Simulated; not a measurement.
# C: one candidate of a structure search

Where does this trial cell of C go when cell and atoms are let free?

Computed with an electronic-structure code (DFT PBE, scalar-relativistic, plane waves, PAW, unless a step's input says otherwise).

2 further runs of the same task are left out: 1 that didn't finish, 1 set aside as unsound or not needed.

### Step 1. Starting point

Symmetry: P4/mmm, No. 123, tetragonal system. The conventional cell has a = 1.739 Å, b = 1.739 Å, c = 1.930 Å, α = 90.00°, β = 90.00°, γ = 90.00°. C (site symmetry 4/mmm) has 6 C at 1.74 to 1.93 Å as nearest neighbours.

Coordinates:

```
C
1.0
     1.73863    0.00000    0.00000
     0.00000    1.73863    0.00000
     0.00000    0.00000    1.92963
C
1
Cartesian
  0.8693 0.8693 0.0000
```

A structure generator made this guess: random cell by space group and Wyckoff sites (P4/mmm, No. 123). The dimensions are guesses.

### Step 2. The guess as it stands, on a coarse mesh

input.yaml

```yaml
crystal:
  lattice:
    - [1.73862572, 0.0, 0.0]
    - [0.0, 1.73862572, 0.0]
    - [0.0, 0.0, 1.92962691]
  atoms:
    - { symbol: C, position: [0.5, 0.5, 0.0] }
basis:
  ecutwfc: 420
kpoints:
  mp_grid: { grid: [10, 10, 8] }
hamiltonian:
  xc: pbe
scf:
  occupations: { method: gaussian, width: 0.1 }
  lower_state_search: "off"
output:
  forces: true
  stress: true
  eigenvalues: true
```

Launch:

```bash
$ dft run input.yaml --threads 1 --pin off --max-ram 2560MiB --backend cpu --events-out ev --progress --plain --runs-dir out
```

The program printed, shortened:

```text
Warning: RAYON_NUM_THREADS=1 ignored (pool sized by the plan → 1); use --threads N
[...]
Pseudopotentials: kind: paw
Pseudopotential: C, paw, valence charge 4, recommended cutoff 420 eV (normal), C.paw
Functional definition: PBE
[...]
Crystal: 1 atoms, lattice volume = 5.833 Å³
Basis set: ecut = 420 eV, 119 PW (Γ), exchange–correlation on 24×24×30 points (8 copies of the dense FFT grid, shifted against one another)
Bands: 6, of which v1, the nominal top of the filled ones, is band 2 counted from 1 (1 counted from 0)
Symmetry: 16 space group operations
Space group: P4/mmm (ITA 123), of the structure as read, at distance tolerance 1.8e-5 Å
k-points: 105 of 800
[...]
SCF iter   6: F=-248.209200 eV  HF=-248.209200 eV  |F-HF|=4.73e-11  |Δ(HF+E_count)|=  5.28e-11  Δρ=1.83e-6  dr2=1.26e-10  ethr=9.03e-12  ⟨swp⟩=1.2  Hψ=1693  notcnv=0
[...]
SCF converged after 6 iterations
Free energy (F): -248.209200 eV
[...]
E sigma→0 (E₀):  -248.208786 eV
Entropy (-TS):   -0.000829 eV (-0.829 meV/atom)
Fermi energy:    13.220389 eV
[...]
--- Forces (eV/Å), atoms counted from 1 ---
  atom   1  C      0.00000000     0.00000000     0.00000000
[...]
--- Stress (GPa, compression-positive) ---
      -21.125169       0.000000       0.000000
        0.000000     -21.125169       0.000000
        0.000000       0.000000       8.152092
  P = ⅓ Tr σ = -11.3661 GPa (-113.661 kbar)
--- Band table (eV; the first three rows and the last of 105) ---
  k-point 0: bands = ["-7.8645", "18.9567", "24.5004", "24.5004", "34.5251", "41.1343"]
[...]
```

Wall time 0.38 s (1 thread of Arm Neoverse V2, shared host); peak memory 0.23 GiB.

The probe gives pressure -11.4 GPa, largest force 0.00 eV/Å, gap on this mesh none (metal). A guess like this is first relaxed loosely on the coarse mesh.

### Step 3. Spin check on a coarse mesh

Changes to input.yaml since step 2:

```diff
@@ -6,3 +6,3 @@
   atoms:
-    - { symbol: C, position: [0.5, 0.5, 0.0] }
+    - { symbol: C, position: [0.5, 0.5, 0.0], spin: 1.0 }
 basis:
@@ -20 +20,4 @@
   eigenvalues: true
+  populations: true
+magnetization:
+  spin_polarized: true
```

Launch:

```bash
$ dft run input.yaml --threads 1 --pin off --max-ram 2560MiB --backend cpu --events-out ev --progress --plain --runs-dir out
```

The program printed, shortened:

```text
[...]
SCF converged after 14 iterations
Magnetization: -0.0000 μB (2.0000 up, 2.0000 down)
Absolute magnetization: 0.0000 μB (∫|ρ↑−ρ↓|, with the PAW one-centre terms)
Spin contamination: 0.0000 ħ² per cell (⟨S²⟩ above its minimum at these occupations)
Per-site moments (μB) at R_I (Å): [(-2.6045530438035855e-8, 0.7171831095)]
Free energy (F): -248.209200 eV
[...]
E sigma→0 (E₀):  -248.208786 eV
[...]
      -21.125156       0.000000       0.000000
        0.000000     -21.125156       0.000000
        0.000000       0.000000       8.151892
  P = ⅓ Tr σ = -11.3661 GPa (-113.661 kbar)
--- Band table (eV; the first three rows and the last of 210) ---
  k-point 0 ↑: bands = ["-7.8645", "18.9567", "24.5004", "24.5004", "34.5251", "41.1343", "45.8833"]
[...]
--- Löwdin populations: 1 site ---
  site symbol       q [e]    m [muB]
     0      C      3.9853    -0.0000
  spilling = 0.003671 (of n_electrons = 4.000000)
```

Wall time 1.4 s (1 thread of Arm Neoverse V2, shared host); peak memory 0.22 GiB.

Per atom:

| atom | Löwdin electrons |
| --- | --- |
| C1 | 3.99 |

The same cell is solved with trial moments on C. The largest site moment that stays is 0.00 μB and the cell's total 0.00 μB. The workflow keeps spin only above 0.25 μB on a site, so the next run goes without spin.

### Step 4. A loose first relaxation

Changes to input.yaml since step 3:

```diff
@@ -6,3 +6,3 @@
   atoms:
-    - { symbol: C, position: [0.5, 0.5, 0.0], spin: 1.0 }
+    - { symbol: C, position: [0.5, 0.5, 0.0] }
 basis:
@@ -20,4 +20,6 @@
   eigenvalues: true
-  populations: true
-magnetization:
-  spin_polarized: true
+relax:
+  adjacent_minimum: "off"
+  f_tol: 0.04
+  max_steps: 70
+  cell: { stress_tol: 0.4 }
```

Launch:

```bash
$ dft run input.yaml --threads 1 --pin off --max-ram 2560MiB --backend cpu --events-out ev --progress --plain --runs-dir out
```

The program printed:

```text
Warning: RAYON_NUM_THREADS=1 ignored (pool sized by the plan → 1); use --threads N
Engine: dft, aarch64-unknown-linux-gnu
[... 3 set-up lines as earlier in the session ...]
  parameter kappa = 0.804
  parameter beta = 0.06672455060314922
  exchange = pbe_x(kappa = kappa, mu = beta*pi^2/3)
  correlation = pbe_c(beta = beta)
Crystal: 1 atoms, lattice volume = 5.833 Å³
Basis set: ecut = 420 eV, 119 PW (Γ), exchange–correlation on 24×24×30 points (8 copies of the dense FFT grid, shifted against one another)
Bands: 6, of which v1, the nominal top of the filled ones, is band 2 counted from 1 (1 counted from 0)
[... 2 set-up lines as earlier in the session ...]
k-points: 105 of 800
Non-local potential: C, projectors of the file, l = 0: 2, l = 1: 2, l = 2: 1
PAW form: soft (Blöchl's): semilocal exchange-correlation on the pseudo side does not see the compensation charge
PAW one-centre angular grid: C, 110 points (default); XC on 64 Gauss nodes
Initial density: superposition of atomic densities (neutral atoms: chi_scale 0, normalization atom), corrected by the library's trained network
Initial wavefunctions: pseudopotential atomic-orbital guess
Functional: x = pbe(κ = 0.804, μ = 0.2195149727645171), c = pbe(β = 0.06672455060314922)
SCF iter   1: F=—  HF=-248.208792 eV  |F-HF|=—  |Δ(HF+E_count)|=         —  Δρ=6.48e-3  dr2=6.43e-4  ethr=1.77e-3  ⟨swp⟩=5.0  Hψ=4950  notcnv=0
preconditioner: auto → none  [insulator: Δε(μ)=0.154 eV  Ē_g=24.964 eV  σ=0.100 eV  W_gap=0.61  n_scr=0 (ndim 8)  ℏωp=30.7 eV  f_vac=0.000  D(μ)=0.16/eV (n_scr^D=0)  ε∞_Penn≈2.5]
SCF iter   2: F=—  HF=-248.209063 eV  |F-HF|=—  |Δ(HF+E_count)|=   2.71e-4  Δρ=3.22e-3  dr2=1.54e-4  ethr=1.61e-5  ⟨swp⟩=1.0  Hψ=1470  notcnv=0
SCF iter   3: F=—  HF=-248.209205 eV  |F-HF|=—  |Δ(HF+E_count)|=   1.43e-4  Δρ=2.02e-4  dr2=8.27e-7  ethr=3.84e-6  ⟨swp⟩=1.0  Hψ=618  notcnv=0
SCF iter   4: F=—  HF=-248.209200 eV  |F-HF|=—  |Δ(HF+E_count)|=   5.15e-6  Δρ=3.41e-5  dr2=3.99e-8  ethr=2.07e-8  ⟨swp⟩=1.1  Hψ=631  notcnv=0
iter 5 did not close the SCF: its close was put off for the readings that it lacked (scf_convergence_deferred on its scf_iter line)
SCF iter   5: F=-248.209200 eV  HF=-248.209200 eV  |F-HF|=1.35e-10  |Δ(HF+E_count)|=   5.70e-9  Δρ=3.39e-6  dr2=3.61e-10  ethr=9.97e-10  ⟨swp⟩=2.0  Hψ=815  notcnv=0
SCF iter   6: F=-248.209200 eV  HF=-248.209200 eV  |F-HF|=4.73e-11  |Δ(HF+E_count)|=  5.28e-11  Δρ=1.83e-6  dr2=1.26e-10  ethr=9.03e-12  ⟨swp⟩=1.2  Hψ=1693  notcnv=0
SCF 1 converged in 6 iterations: F = -248.209200 eV  dr2 = 1.26e-10
relax step   1: F+E_penalty+E_count = -248.20920015 eV  Δ(F+E_penalty+E_count) = +0.000e0 eV  max|allowed force component| = 0.000e0 eV/Å  Δτ_max = 0.0000 Å  P = -11.366 GPa  Ω = 5.833 Å³  (6 SCF iters, dr2 threshold 1.00e-7 eV, accepted)
Crystal: 1 atoms, lattice volume = 5.753 Å³
Initial density: handed on by an earlier stage of this run
Initial wavefunctions: those handed on with the density
iter 1 solved again at ethr=1.96e-5 eV; its pass at ethr=3.10e-3 eV (dr2=7.84e-4 eV) is discarded
SCF iter   1: F=—  HF=-248.225410 eV  |F-HF|=—  |Δ(HF+E_count)|=         —  Δρ=5.01e-3  dr2=8.32e-4  ethr=1.96e-5  ⟨swp⟩=1.0  Hψ=6068  notcnv=0
preconditioner: auto → none  [insulator: Δε(μ)=0.155 eV  Ē_g=25.237 eV  σ=0.100 eV  W_gap=0.73  n_scr=0 (ndim 8)  ℏωp=31.0 eV  f_vac=0.000  D(μ)=0.21/eV (n_scr^D=0)  ε∞_Penn≈2.5]
SCF iter   2: F=—  HF=-248.225166 eV  |F-HF|=—  |Δ(HF+E_count)|=   2.44e-4  Δρ=1.95e-3  dr2=1.13e-4  ethr=1.96e-5  ⟨swp⟩=1.0  Hψ=630  notcnv=0
SCF iter   3: F=—  HF=-248.225137 eV  |F-HF|=—  |Δ(HF+E_count)|=   2.86e-5  Δρ=1.44e-4  dr2=3.57e-7  ethr=2.83e-6  ⟨swp⟩=1.6  Hψ=714  notcnv=0
SCF iter   4: F=—  HF=-248.225133 eV  |F-HF|=—  |Δ(HF+E_count)|=   4.30e-6  Δρ=9.58e-6  dr2=2.88e-9  ethr=2.50e-9  ⟨swp⟩=4.9  Hψ=3262  notcnv=0
SCF iter   5: F=-248.225133 eV  HF=-248.225133 eV  |F-HF|=1.02e-11  |Δ(HF+E_count)|=  1.14e-10  Δρ=1.10e-6  dr2=3.02e-11  ethr=7.21e-11  ⟨swp⟩=1.3  Hψ=1778  notcnv=0
SCF 2 converged in 5 iterations: F = -248.225133 eV  dr2 = 3.02e-11
relax step   2: F+E_penalty+E_count = -248.22513296 eV  Δ(F+E_penalty+E_count) = -1.593e-2 eV  max|allowed force component| = 0.000e0 eV/Å  Δτ_max = 0.0000 Å  P = -6.290 GPa  Ω = 5.753 Å³  energy of the carried Pulay correction = +6.486e-4 eV  (5 SCF iters, dr2 threshold 1.00e-7 eV, accepted)
Crystal: 1 atoms, lattice volume = 5.673 Å³
iter 1 solved again at ethr=6.47e-5 eV; its pass at ethr=3.10e-3 eV (dr2=2.59e-3 eV) is discarded
SCF iter   1: F=—  HF=-248.234077 eV  |F-HF|=—  |Δ(HF+E_count)|=         —  Δρ=9.32e-3  dr2=2.66e-3  ethr=6.47e-5  ⟨swp⟩=1.0  Hψ=6221  notcnv=0
preconditioner: auto → none  [insulator: Δε(μ)=0.117 eV  Ē_g=25.560 eV  σ=0.100 eV  W_gap=0.54  n_scr=0 (ndim 8)  ℏωp=31.2 eV  f_vac=0.000  D(μ)=0.28/eV (n_scr^D=0)  ε∞_Penn≈2.5]
SCF iter   2: F=—  HF=-248.233243 eV  |F-HF|=—  |Δ(HF+E_count)|=   8.34e-4  Δρ=3.70e-3  dr2=3.61e-4  ethr=6.47e-5  ⟨swp⟩=1.0  Hψ=630  notcnv=0
SCF iter   3: F=—  HF=-248.233138 eV  |F-HF|=—  |Δ(HF+E_count)|=   1.05e-4  Δρ=3.05e-4  dr2=1.30e-6  ethr=9.03e-6  ⟨swp⟩=1.4  Hψ=680  notcnv=0
SCF iter   4: F=—  HF=-248.233136 eV  |F-HF|=—  |Δ(HF+E_count)|=   1.51e-6  Δρ=1.70e-5  dr2=8.53e-9  ethr=2.50e-9  ⟨swp⟩=5.0  Hψ=3305  notcnv=0
SCF iter   5: F=-248.233136 eV  HF=-248.233136 eV  |F-HF|=1.44e-11  |Δ(HF+E_count)|=   2.10e-9  Δρ=1.09e-6  dr2=3.44e-11  ethr=2.13e-10  ⟨swp⟩=1.1  Hψ=1786  notcnv=0
SCF 3 converged in 5 iterations: F = -248.233136 eV  dr2 = 3.44e-11
relax step   3: F+E_penalty+E_count = -248.23313633 eV  Δ(F+E_penalty+E_count) = -8.003e-3 eV  max|allowed force component| = 0.000e0 eV/Å  Δτ_max = 0.0000 Å  P = +3.650 GPa  Ω = 5.673 Å³  energy of the carried Pulay correction = +1.437e-3 eV  (5 SCF iters, dr2 threshold 1.00e-7 eV, accepted)
Crystal: 1 atoms, lattice volume = 5.715 Å³
iter 1 solved again at ethr=3.81e-6 eV; its pass at ethr=3.10e-3 eV (dr2=1.53e-4 eV) is discarded
SCF iter   1: F=—  HF=-248.233922 eV  |F-HF|=—  |Δ(HF+E_count)|=         —  Δρ=2.11e-3  dr2=1.58e-4  ethr=3.81e-6  ⟨swp⟩=1.7  Hψ=5966  notcnv=0
preconditioner: auto → none  [insulator: Δε(μ)=0.141 eV  Ē_g=25.411 eV  σ=0.100 eV  W_gap=0.60  n_scr=0 (ndim 8)  ℏωp=31.1 eV  f_vac=0.000  D(μ)=0.24/eV (n_scr^D=0)  ε∞_Penn≈2.5]
SCF iter   2: F=—  HF=-248.233875 eV  |F-HF|=—  |Δ(HF+E_count)|=   4.63e-5  Δρ=8.11e-4  dr2=2.12e-5  ethr=3.81e-6  ⟨swp⟩=1.0  Hψ=632  notcnv=0
SCF iter   3: F=—  HF=-248.233866 eV  |F-HF|=—  |Δ(HF+E_count)|=   9.30e-6  Δρ=6.70e-5  dr2=8.30e-8  ethr=2.50e-9  ⟨swp⟩=4.0  Hψ=3457  notcnv=0
SCF iter   4: F=-248.233866 eV  HF=-248.233866 eV  |F-HF|=6.80e-10  |Δ(HF+E_count)|=   8.02e-8  Δρ=6.63e-6  dr2=1.54e-9  ethr=2.08e-9  ⟨swp⟩=2.1  Hψ=1876  notcnv=0
SCF 4 converged in 4 iterations: F = -248.233866 eV  dr2 = 1.54e-9
relax step   4: F+E_penalty+E_count = -248.23386625 eV  Δ(F+E_penalty+E_count) = -7.299e-4 eV  max|allowed force component| = 0.000e0 eV/Å  Δτ_max = 0.0000 Å  P = -0.043 GPa  Ω = 5.715 Å³  energy of the carried Pulay correction = +1.107e-3 eV  (4 SCF iters, dr2 threshold 1.00e-7 eV, accepted)
Initial wavefunctions: pseudopotential atomic-orbital guess (no wavefunctions were taken with the density)
iter 1 solved again at ethr=6.56e-8 eV; its pass at ethr=3.10e-3 eV (dr2=2.63e-6 eV) is discarded
SCF iter   1: F=—  HF=-248.233139 eV  |F-HF|=—  |Δ(HF+E_count)|=         —  Δρ=2.62e-4  dr2=4.67e-7  ethr=6.56e-8  ⟨swp⟩=2.1  Hψ=6619  notcnv=0
preconditioner: auto → none  [insulator: Δε(μ)=0.139 eV  Ē_g=25.412 eV  σ=0.100 eV  W_gap=0.60  n_scr=0 (ndim 8)  ℏωp=31.1 eV  f_vac=0.000  D(μ)=0.24/eV (n_scr^D=0)  ε∞_Penn≈2.5]
SCF iter   2: F=—  HF=-248.233137 eV  |F-HF|=—  |Δ(HF+E_count)|=   2.14e-6  Δρ=1.32e-4  dr2=1.14e-7  ethr=1.17e-8  ⟨swp⟩=1.0  Hψ=633  notcnv=0
SCF iter   3: F=-248.233137 eV  HF=-248.233137 eV  |F-HF|=2.69e-10  |Δ(HF+E_count)|=   3.07e-7  Δρ=4.00e-6  dr2=1.43e-10  ethr=1.60e-11  ⟨swp⟩=3.0  Hψ=2174  notcnv=0
SCF 5 converged in 3 iterations: F = -248.233137 eV  dr2 = 1.43e-10
relax step   5: F+E_penalty+E_count = -248.23313750 eV  Δ(F+E_penalty+E_count) = +7.287e-4 eV  max|allowed force component| = 0.000e0 eV/Å  Δτ_max = 0.0000 Å  P = -0.294 GPa  Ω = 5.715 Å³  stress off target by 4.54e-1 GPa  SCF on the basis re-selected at this cell (its energy is not comparable with the rows above)  (3 SCF iters)
basis re-selected at this cell: Δ(F+E_penalty+E_count) = +7.287e-4 eV, ΔP = -0.251 GPa vs the last step (what re-selecting the basis moved, of the pressure what is left beyond the Pulay correction that the steps carried, after the strain that the cell walked since its last selection, with what the two solves' SCF thresholds leave and, on support functions, any second-order correction that the steps lacked; it is no measure of the basis error at this ecutwfc). This SCF's stress stands 4.54e-1 GPa from its target on what of the cell is left free (relax.cell.stress_tol is 4.00e-1 GPa) and its largest allowed force component is 0.00e0 eV/Å (relax.f_tol is 4.00e-2 eV/Å): not within both, so this SCF does not close the relaxation
Crystal: 1 atoms, lattice volume = 5.711 Å³
iter 1 solved again at ethr=2.53e-8 eV; its pass at ethr=3.10e-3 eV (dr2=1.01e-6 eV) is discarded
SCF iter   1: F=—  HF=-248.233176 eV  |F-HF|=—  |Δ(HF+E_count)|=         —  Δρ=1.65e-4  dr2=1.03e-6  ethr=2.53e-8  ⟨swp⟩=1.1  Hψ=5636  notcnv=0
preconditioner: auto → none  [insulator: Δε(μ)=0.138 eV  Ē_g=25.425 eV  σ=0.100 eV  W_gap=0.59  n_scr=0 (ndim 8)  ℏωp=31.1 eV  f_vac=0.000  D(μ)=0.25/eV (n_scr^D=0)  ε∞_Penn≈2.5]
SCF iter   2: F=—  HF=-248.233172 eV  |F-HF|=—  |Δ(HF+E_count)|=   3.48e-6  Δρ=6.24e-5  dr2=1.39e-7  ethr=2.53e-8  ⟨swp⟩=1.0  Hψ=633  notcnv=0
SCF iter   3: F=-248.233172 eV  HF=-248.233172 eV  |F-HF|=5.68e-10  |Δ(HF+E_count)|=   3.16e-8  Δρ=5.19e-6  dr2=5.85e-10  ethr=2.50e-9  ⟨swp⟩=3.9  Hψ=1636  notcnv=0
SCF 6 converged in 3 iterations: F = -248.233172 eV  dr2 = 5.85e-10
relax step   6: F+E_penalty+E_count = -248.23317234 eV  Δ(F+E_penalty+E_count) = -3.484e-5 eV  max|allowed force component| = 0.000e0 eV/Å  Δτ_max = 0.0000 Å  P = +0.019 GPa  Ω = 5.711 Å³  energy of the carried Pulay correction = +2.911e-5 eV  (3 SCF iters, dr2 threshold 1.00e-7 eV, accepted)
iter 1 solved again at ethr=6.79e-8 eV; its pass at ethr=3.10e-3 eV (dr2=2.72e-6 eV) is discarded
SCF iter   1: F=—  HF=-248.233120 eV  |F-HF|=—  |Δ(HF+E_count)|=         —  Δρ=1.66e-5  dr2=2.48e-9  ethr=6.79e-8  ⟨swp⟩=2.1  Hψ=6613  notcnv=0
preconditioner: auto → none  [insulator: Δε(μ)=0.138 eV  Ē_g=25.425 eV  σ=0.100 eV  W_gap=0.60  n_scr=0 (ndim 8)  ℏωp=31.1 eV  f_vac=0.000  D(μ)=0.25/eV (n_scr^D=0)  ε∞_Penn≈2.5]
SCF iter   2: F=—  HF=-248.233118 eV  |F-HF|=—  |Δ(HF+E_count)|=   2.36e-6  Δρ=8.16e-6  dr2=6.03e-10  ethr=1.60e-11  ⟨swp⟩=2.3  Hψ=2014  notcnv=0
SCF iter   3: F=-248.233118 eV  HF=-248.233118 eV  |F-HF|=1.22e-12  |Δ(HF+E_count)|=  7.74e-10  Δρ=3.44e-7  dr2=1.42e-12  ethr=1.51e-11  ⟨swp⟩=1.5  Hψ=1848  notcnv=0
SCF 7 converged in 3 iterations: F = -248.233118 eV  dr2 = 1.42e-12
relax step   7: F+E_penalty+E_count = -248.23311797 eV  Δ(F+E_penalty+E_count) = +5.438e-5 eV  max|allowed force component| = 0.000e0 eV/Å  Δτ_max = 0.0000 Å  P = +0.009 GPa  Ω = 5.711 Å³  stress off target by 1.71e-2 GPa  SCF on the basis re-selected at this cell (its energy is not comparable with the rows above)  (3 SCF iters)
basis re-selected at this cell: Δ(F+E_penalty+E_count) = +5.438e-5 eV, ΔP = -0.009 GPa vs the last step (what re-selecting the basis moved, of the pressure what is left beyond the Pulay correction that the steps carried, after the strain that the cell walked since its last selection, with what the two solves' SCF thresholds leave and, on support functions, any second-order correction that the steps lacked; it is no measure of the basis error at this ecutwfc). This SCF's stress stands 1.71e-2 GPa from its target on what of the cell is left free (relax.cell.stress_tol is 4.00e-1 GPa) and its largest allowed force component is 0.00e0 eV/Å (relax.f_tol is 4.00e-2 eV/Å): within both
SCF converged after 3 iterations
Free energy (F): -248.233118 eV
Harris-Foulkes:  -248.233118 eV  (|F-HF|=1.22e-12)
Internal energy: -248.231890 eV  (E = F + TS)
E sigma→0 (E₀):  -248.232504 eV
Entropy (-TS):   -0.001228 eV (-1.228 meV/atom)
Fermi energy:    13.522035 eV
--- Per-component energies (eV) ---
  E_band       = 21.456807
  E_kinetic    = 86.999993
  E_local      = -41.566992  (includes V_loc(G=0)·N_el)
  E_nonlocal   = 26.937076
  E_hartree    = 6.964834
  E_xc         = -47.773808
  E_vxc        = -59.284651  (∫ρ·V_xc dr)
  E_paw        = -98.350454  (= ΣΔE_a)
  E_vpaw       = -5.558291  (= ΣTr[D̂ρ^β])
  E_aug_tail   = 0.000005  (compensation charges beyond the density's cutoff)
  E_ewald      = -181.442544
  E_smearing   = -0.001228  (= −TS)
  E_closure    = 0.000000  (closes the sum)
  Σ components = -248.233118   (vs F -248.233118, Δ=0.00e0)
--- Forces (eV/Å), atoms counted from 1 ---
  atom   1  C      0.00000000     0.00000000     0.00000000
  max |Σ_I F_I| component: 7.89e-31 eV/Å
--- Stress (GPa, compression-positive) ---
        0.005450       0.000000       0.000000
        0.000000       0.005450       0.000000
        0.000000       0.000000       0.017085
  P = ⅓ Tr σ = 0.0093 GPa (0.093 kbar)
--- Band table (eV; the first three rows and the last of 105) ---
  k-point 0: bands = ["-7.8381", "17.9529", "25.9374", "25.9374", "33.0588", "42.8792"]
  k-point 1: bands = ["-7.3496", "15.0465", "26.1648", "26.1648", "36.5029", "43.3734"]
  k-point 2: bands = ["-5.8994", "9.8518", "26.7392", "26.7392", "42.1309", "44.7753"]
  k-point 104: bands = ["11.8953", "11.8953", "15.8697", "22.4467", "30.1778", "32.5336"]
--- Relaxed structure (5 steps of the walk, 5 accepted, 2 SCFs on fresh bases) ---
  F+E_penalty+E_count = -248.23311797 eV   max|allowed force component| = 0.000e0 eV/Å   (the final SCF, on the basis selected at the relaxed cell)
  cell:  # Å, volume = 5.7109 Å³
    - [1.7003653718635414, 3.7203294401688474e-34, 0.0]
    - [3.7203294401688474e-34, 1.7003653718635414, 0.0]
    - [0.0, 0.0, 1.9752400223690307]
  atoms:
    - { symbol: C, position: [0.5, 0.5, 0.0] }
```

It took 2.9 s on 1 thread of Arm Neoverse V2, shared host; peak memory 0.24 GiB.

The steps of the relaxation:

| step | energy from step 1 (eV/cell) | largest force component (eV/Å) | pressure (GPa) | volume (Å³) |
| --- | --- | --- | --- | --- |
| 1 | 0.0000 | 0.0000 | -11.37 | 5.83 |
| 2 | -0.0159 | 0.0000 | -6.29 | 5.75 |
| 3 | -0.0239 | 0.0000 | 3.65 | 5.67 |
| 4 | -0.0247 | 0.0000 | -0.04 | 5.72 |
| 5 | -0.0239 | 0.0000 | -0.29 | 5.72 |
| 6 | -0.0240 | 0.0000 | 0.02 | 5.71 |
| 7 | -0.0239 | 0.0000 | 0.01 | 5.71 |

Step 1 is the start. Steps 5, 7 each repeat the geometry before them on a plane-wave basis chosen anew, so the energy can jump there without any move.

|  | before | after | change |
| --- | --- | --- | --- |
| a (Å) | 1.739 | 1.700 | -2.2 % |
| b (Å) | 1.739 | 1.700 | -2.2 % |
| c (Å) | 1.930 | 1.975 | +2.4 % |
| volume (Å³/atom) | 5.83 | 5.71 | -2.1 % |
| shortest distance (Å) | 1.739 | 1.700 | -2.2 % |
| space group (0.01 Å) | P4/mmm | P4/mmm | same |

The run keeps the 16 symmetry operations of the start, so it could not have lowered the symmetry.

### Step 5. Spin check on a coarse mesh

input.yaml

```yaml
crystal:
  lattice:
    - [1.7003653719, 0.0, 0.0]
    - [0.0, 1.7003653719, 0.0]
    - [0.0, 0.0, 1.9752400224]
  atoms:
    - { symbol: C, position: [0.5, 0.5, 0.0], spin: 1.0 }
basis:
  ecutwfc: 420
kpoints:
  mp_grid: { grid: [10, 10, 8] }
hamiltonian:
  xc: pbe
scf:
  occupations: { method: gaussian, width: 0.1 }
  lower_state_search: "off"
output:
  forces: true
  stress: true
  eigenvalues: true
  populations: true
magnetization:
  spin_polarized: true
```

Launch:

```bash
$ dft run input.yaml --threads 1 --pin off --max-ram 2560MiB --backend cpu --events-out ev --progress --plain --runs-dir out
```

The program printed, shortened:

```text
[...]
SCF converged after 14 iterations
Magnetization: 0.0000 μB (2.0000 up, 2.0000 down)
Absolute magnetization: 0.0000 μB (∫|ρ↑−ρ↓|, with the PAW one-centre terms)
Spin contamination: 0.0000 ħ² per cell (⟨S²⟩ above its minimum at these occupations)
Per-site moments (μB) at R_I (Å): [(2.2114131965855883e-7, 0.7014007159087501)]
Free energy (F): -248.233118 eV
[...]
E sigma→0 (E₀):  -248.232504 eV
[...]
        0.005439      -0.000000      -0.000000
       -0.000000       0.005439       0.000000
       -0.000000       0.000000       0.017101
  P = ⅓ Tr σ = 0.0093 GPa (0.093 kbar)
--- Band table (eV; the first three rows and the last of 210) ---
  k-point 0 ↑: bands = ["-7.8381", "17.9529", "25.9374", "25.9374", "33.0588", "42.8792", "48.2880"]
[...]
--- Löwdin populations: 1 site ---
  site symbol       q [e]    m [muB]
     0      C      3.9841     0.0000
  spilling = 0.003967 (of n_electrons = 4.000000)
```

Wall time 1.4 s (1 thread of Arm Neoverse V2, shared host); peak memory 0.22 GiB.

Per atom:

| atom | Löwdin electrons |
| --- | --- |
| C1 | 3.98 |

The same cell is solved with trial moments on C. The largest site moment that stays is 0.00 μB and the cell's total 0.00 μB. The workflow keeps spin only above 0.25 μB on a site, so the next run goes without spin.

(Part 1 of 3 ends here.)
